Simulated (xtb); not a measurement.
# HfH2BrClO2 (SMILES [OH][Hf]([OH])([Cl])[Br]) at GFN1-xTB, part 2 of 2

xtb 6.7.1. Earlier steps stand in the parts before.

### 3 The doublet cation, same level

Contents of .CHRG:

```
1
```

Contents of .UHF:

```
1
```

Contents of in.coord:

```
$coord angs
    -0.9351600     1.2493100    -0.4333900  O
     0.4134200     0.1348600     0.1706000  Hf
     0.3034900    -1.4709900    -0.7426600  O
    -0.1143500    -0.1789400     2.3379200  Cl
     2.6651800     1.0623500    -0.0016800  Br
    -1.8651400     1.1176600    -0.2253100  H
    -0.4674400    -1.9142600    -1.1054800  H
$end
```

Command:

```bash
$ xtb in.coord --grad --gfn 1 | tee out.txt
```

What it wrote:

```text
* xtb version 6.7.1
   ID    Z sym.   atoms
    1    8 O      1, 3
    2   72 Hf     2
    3   17 Cl     4
    4   35 Br     5
    5    1 H      6, 7

           -------------------------------------------------
          |                Calculation Setup                |
           -------------------------------------------------

          program call               : xtb in.coord --grad --gfn 1
          coordinate file            : in.coord
          omp threads                :                     1

           -------------------------------------------------
          |                 G F N 1 - x T B                 |
           -------------------------------------------------

      * Hamiltonian:
        H0-scaling (s, p, d)           1.850000    2.250000    2.000000
        zeta-weighting                 0.000000
      * Dispersion:
        s8                             2.400000
        a1                             0.630000
        a2                             5.000000
        s9                             0.000000
      * Repulsion:
        kExp                           1.500000
        rExp                           1.000000
      * Coulomb:
        alpha                          2.000000
        third order                    atomic
        anisotropic                    false
      * Halogen bond correction:
        rad-scale                      1.300000
        damping                        0.440000

          ...................................................
          :                      SETUP                      :
          :.................................................:
          :  # basis functions                  42          :
          :  # atomic orbitals                  39          :
          :  # shells                           17          :
          :  # electrons                        31          :
          :  # halogen bonds                     4          :
          :  max. iterations                   250          :
          :  Hamiltonian                  GFN1-xTB          :
          :  restarted?                      false          :
          :  GBSA solvation                  false          :
          :  PC potential                    false          :
          :  electronic temp.          300.0000000     K    :
          :  accuracy                    1.0000000          :
          :  -> integral cutoff          0.2500000E+02      :
          :  -> integral neglect         0.1000000E-07      :
          :  -> SCF convergence          0.1000000E-05 Eh   :
          :  -> wf. convergence          0.2000000E-04 e    :
          :  Broyden damping             0.4000000          :
          :  net charge                          1          :
          :  unpaired electrons                  1          :
          ...................................................

 iter      E             dE          RMSdq      gap      omega  full diag
   1    -19.1241202 -0.191241E+02  0.851E+00    2.33       0.0  T
   2    -19.0888659  0.352543E-01  0.804E+00    6.22       1.0  T
   3    -19.3940997 -0.305234E+00  0.419E+00    5.27       1.0  T
   4    -19.1444652  0.249635E+00  0.547E+00    2.30       1.0  T
   5    -19.4815399 -0.337075E+00  0.184E+00    4.14       1.0  T
   6    -19.4893922 -0.785227E-02  0.105E+00    4.03       1.0  T
   7    -19.5000194 -0.106272E-01  0.591E-01    4.52       1.0  T
   8    -19.4823192  0.177002E-01  0.132E+00    4.56       1.0  T
   9    -19.4841571 -0.183787E-02  0.118E+00    4.55       1.0  T
  10    -19.4998034 -0.156463E-01  0.453E-01    4.59       1.0  T
  11    -19.5025692 -0.276580E-02  0.656E-02    4.61       1.0  T
  12    -19.5023092  0.260012E-03  0.153E-01    4.62       1.0  T
  13    -19.5026096 -0.300432E-03  0.239E-02    4.62       1.6  T
  14    -19.5026060  0.358101E-05  0.269E-02    4.62       1.4  T
  15    -19.5026153 -0.934181E-05  0.853E-04    4.62      44.3  T
  16    -19.5026154 -0.389127E-08  0.370E-04    4.62     102.3  T
  17    -19.5026154 -0.164808E-08  0.163E-04    4.62     232.2  T
  18    -19.5026154  0.216716E-12  0.139E-04    4.62     272.2  T

   *** convergence criteria satisfied after 18 iterations ***

         #    Occupation            Energy/Eh            Energy/eV
      -------------------------------------------------------------
         1        2.0000           -1.1677710             -31.7767
       ...           ...                  ...                  ...
        10        2.0000           -0.6999265             -19.0460
        11        2.0000           -0.6944400             -18.8967
        12        1.9999           -0.6857324             -18.6597
        13        1.9974           -0.6824886             -18.5715
        14        1.9951           -0.6819061             -18.5556
        15        1.6299           -0.6773590             -18.4319
        16        1.3777           -0.6763797             -18.4052 (HOMO)
        17                         -0.5065660             -13.7844 (LUMO)
        18                         -0.5049449             -13.7403
        19                         -0.4873776             -13.2622
        20                         -0.4634108             -12.6101
        21                         -0.4426283             -12.0445
       ...                                ...                  ...
        39                          0.4309138              11.7258
      -------------------------------------------------------------
                  HL-Gap            0.1698137 Eh            4.6209 eV
             Fermi-level           -0.6341634 Eh          -17.2565 eV

 SCC (total)                   0 d,  0 h,  0 min,  0.008 sec
 SCC setup                      ...        0 min,  0.000 sec (  0.738%)
 Dispersion                     ...        0 min,  0.000 sec (  0.267%)
 classical contributions        ...        0 min,  0.000 sec (  0.164%)
 integral evaluation            ...        0 min,  0.002 sec ( 21.466%)
 iterations                     ...        0 min,  0.003 sec ( 40.858%)
 molecular gradient             ...        0 min,  0.003 sec ( 35.120%)
 printout                       ...        0 min,  0.000 sec (  1.261%)

         :::::::::::::::::::::::::::::::::::::::::::::::::::::
         ::                     SUMMARY                     ::
         :::::::::::::::::::::::::::::::::::::::::::::::::::::
         :: total energy             -19.399908613432 Eh    ::
         :: gradient norm              0.077218881186 Eh/a0 ::
         :: HOMO-LUMO gap              4.620865763977 eV    ::
         ::.................................................::
         :: SCC energy               -19.502615353565 Eh    ::
         :: -> electrostatic           0.296196682368 Eh    ::
         :: repulsion energy           0.105380172312 Eh    ::
         :: dispersion energy         -0.002673432066 Eh    ::
         :: halogen bond corr.        -0.000000000114 Eh    ::
         :: add. restraining           0.000000000000 Eh    ::
         :: total charge               1.000000000000 e     ::
         :::::::::::::::::::::::::::::::::::::::::::::::::::::

           -------------------------------------------------
          |                Property Printout                |
           -------------------------------------------------

    * Orbital Energies and Occupations

         #    Occupation            Energy/Eh            Energy/eV
      -------------------------------------------------------------
         1        2.0000           -1.1677710             -31.7767
       ...           ...                  ...                  ...
         4        2.0000           -0.9570228             -26.0419
         5        2.0000           -0.7855879             -21.3769
         6        2.0000           -0.7700885             -20.9552
         7        2.0000           -0.7243686             -19.7111
         8        2.0000           -0.7078968             -19.2629
         9        2.0000           -0.7043179             -19.1655
        10        2.0000           -0.6999265             -19.0460
        11        2.0000           -0.6944400             -18.8967
        12        1.9999           -0.6857324             -18.6597
        13        1.9974           -0.6824886             -18.5715
        14        1.9951           -0.6819061             -18.5556
        15        1.6299           -0.6773590             -18.4319
        16        1.3777           -0.6763797             -18.4052 (HOMO)
        17                         -0.5065660             -13.7844 (LUMO)
        18                         -0.5049449             -13.7403
        19                         -0.4873776             -13.2622
        20                         -0.4634108             -12.6101
        21                         -0.4426283             -12.0445
        22                         -0.3324985              -9.0477
        23                         -0.3323857              -9.0447
        24                         -0.3279810              -8.9248
        25                         -0.3167559              -8.6194
        26                         -0.3086505              -8.3988
        27                         -0.3029496              -8.2437
       ...                                ...                  ...
        39                          0.4309138              11.7258
      -------------------------------------------------------------
                  HL-Gap            0.1698137 Eh            4.6209 eV
             Fermi-level           -0.6341634 Eh          -17.2565 eV

  Mulliken/CM5 charges         n(s)   n(p)   n(d)
     1O    -0.66041 -1.06040   1.629  5.032  0.000
     2Hf    1.34703  2.00197   0.615  1.176  0.862
     3O    -0.65940 -1.05987   1.629  5.031  0.000
     4Cl    0.09994 -0.01524   1.856  5.049 -0.004
     5Br    0.04485 -0.03168   1.839  5.127 -0.010
     6H     0.40889  0.57730   0.591  0.000  0.000
     7H     0.41910  0.58792   0.581  0.000  0.000

Wiberg/Mayer (AO) data.
largest (>0.10) Wiberg bond orders for each atom

 ---------------------------------------------------------------------------
     #   Z sym  total        # sym  WBO       # sym  WBO       # sym  WBO
 ---------------------------------------------------------------------------
     1   8 O    2.031 --     2 Hf   1.157     6 H    0.782
     2  72 Hf   4.299 --     3 O    1.173     1 O    1.157     5 Br   0.950
                             4 Cl   0.937
     3   8 O    2.040 --     2 Hf   1.173     7 H    0.774
     4  17 Cl   1.203 --     2 Hf   0.937     5 Br   0.196
     5  35 Br   1.213 --     2 Hf   0.950     4 Cl   0.196
     6   1 H    0.832 --     1 O    0.782
     7   1 H    0.823 --     3 O    0.774
 ---------------------------------------------------------------------------

Topologies differ in total number of bonds
Writing topology from bond orders to xtbtopo.mol

 dipole moment from electron density (au)
     X       Y       Z
  -0.3502  -0.1905   1.2549  total (Debye):    3.347

           -------------------------------------------------
          | TOTAL ENERGY              -19.399908613432 Eh   |
          | GRADIENT NORM               0.077218881186 Eh/α |
          | HOMO-LUMO GAP               4.620865763977 eV   |
           -------------------------------------------------

------------------------------------------------------------------------
------------------------------------------------------------------------
 total:
 * wall-time:     0 d,  0 h,  0 min,  0.012 sec
 *  cpu-time:     0 d,  0 h,  0 min,  0.012 sec
 * ratio c/w:     0.991 speedup
 SCF:
 * wall-time:     0 d,  0 h,  0 min,  0.008 sec
 *  cpu-time:     0 d,  0 h,  0 min,  0.008 sec
 * ratio c/w:     1.000 speedup
```

Standard error:

```text
normal termination of xtb
```

Wall time 0.03 s (1 thread of Intel Xeon 6975P-C (Granite Rapids), shared host).

### 4 What came out

This closing draws on all 2 parts.

At GFN1-xTB:

| quantity | value |
| --- | --- |
| singlet HfH2BrClO2: total energy | -19.96461 Eh |
| singlet HfH2BrClO2: dipole moment | 4.89 D |
| singlet HfH2BrClO2: HOMO energy | -11.98 eV |
| singlet HfH2BrClO2: LUMO energy | -8.31 eV |
| singlet HfH2BrClO2: HOMO–LUMO gap | 3.67 eV |
| singlet HfH2BrClO2: dispersion energy | -7.02 kJ/mol |
| singlet HfH2BrClO2: largest force on an atom | 1.701 eV/Å |
| doublet cation: total energy | -19.39991 Eh |
| doublet cation: HOMO energy (partly filled) | -18.41 eV |
| doublet cation: LUMO energy | -13.78 eV |
| doublet cation: dispersion energy | -7.02 kJ/mol |
| doublet cation: largest force on an atom | 2.630 eV/Å |
| vertical ionisation energy (to the doublet cation) | 15.366 eV |

What this shows: Removing an electron at fixed nuclei costs 15.37 eV (354 kcal/mol). The largest force (singlet HfH2BrClO2) is 1.70 eV/Å: the shape isn't a stationary point for this species at this level. No empirical shift is applied, and without it xTB methods put this difference several eV too high. Mulliken charges (singlet HfH2BrClO2) run from -0.71 on O1 to +1.27 on Hf2.
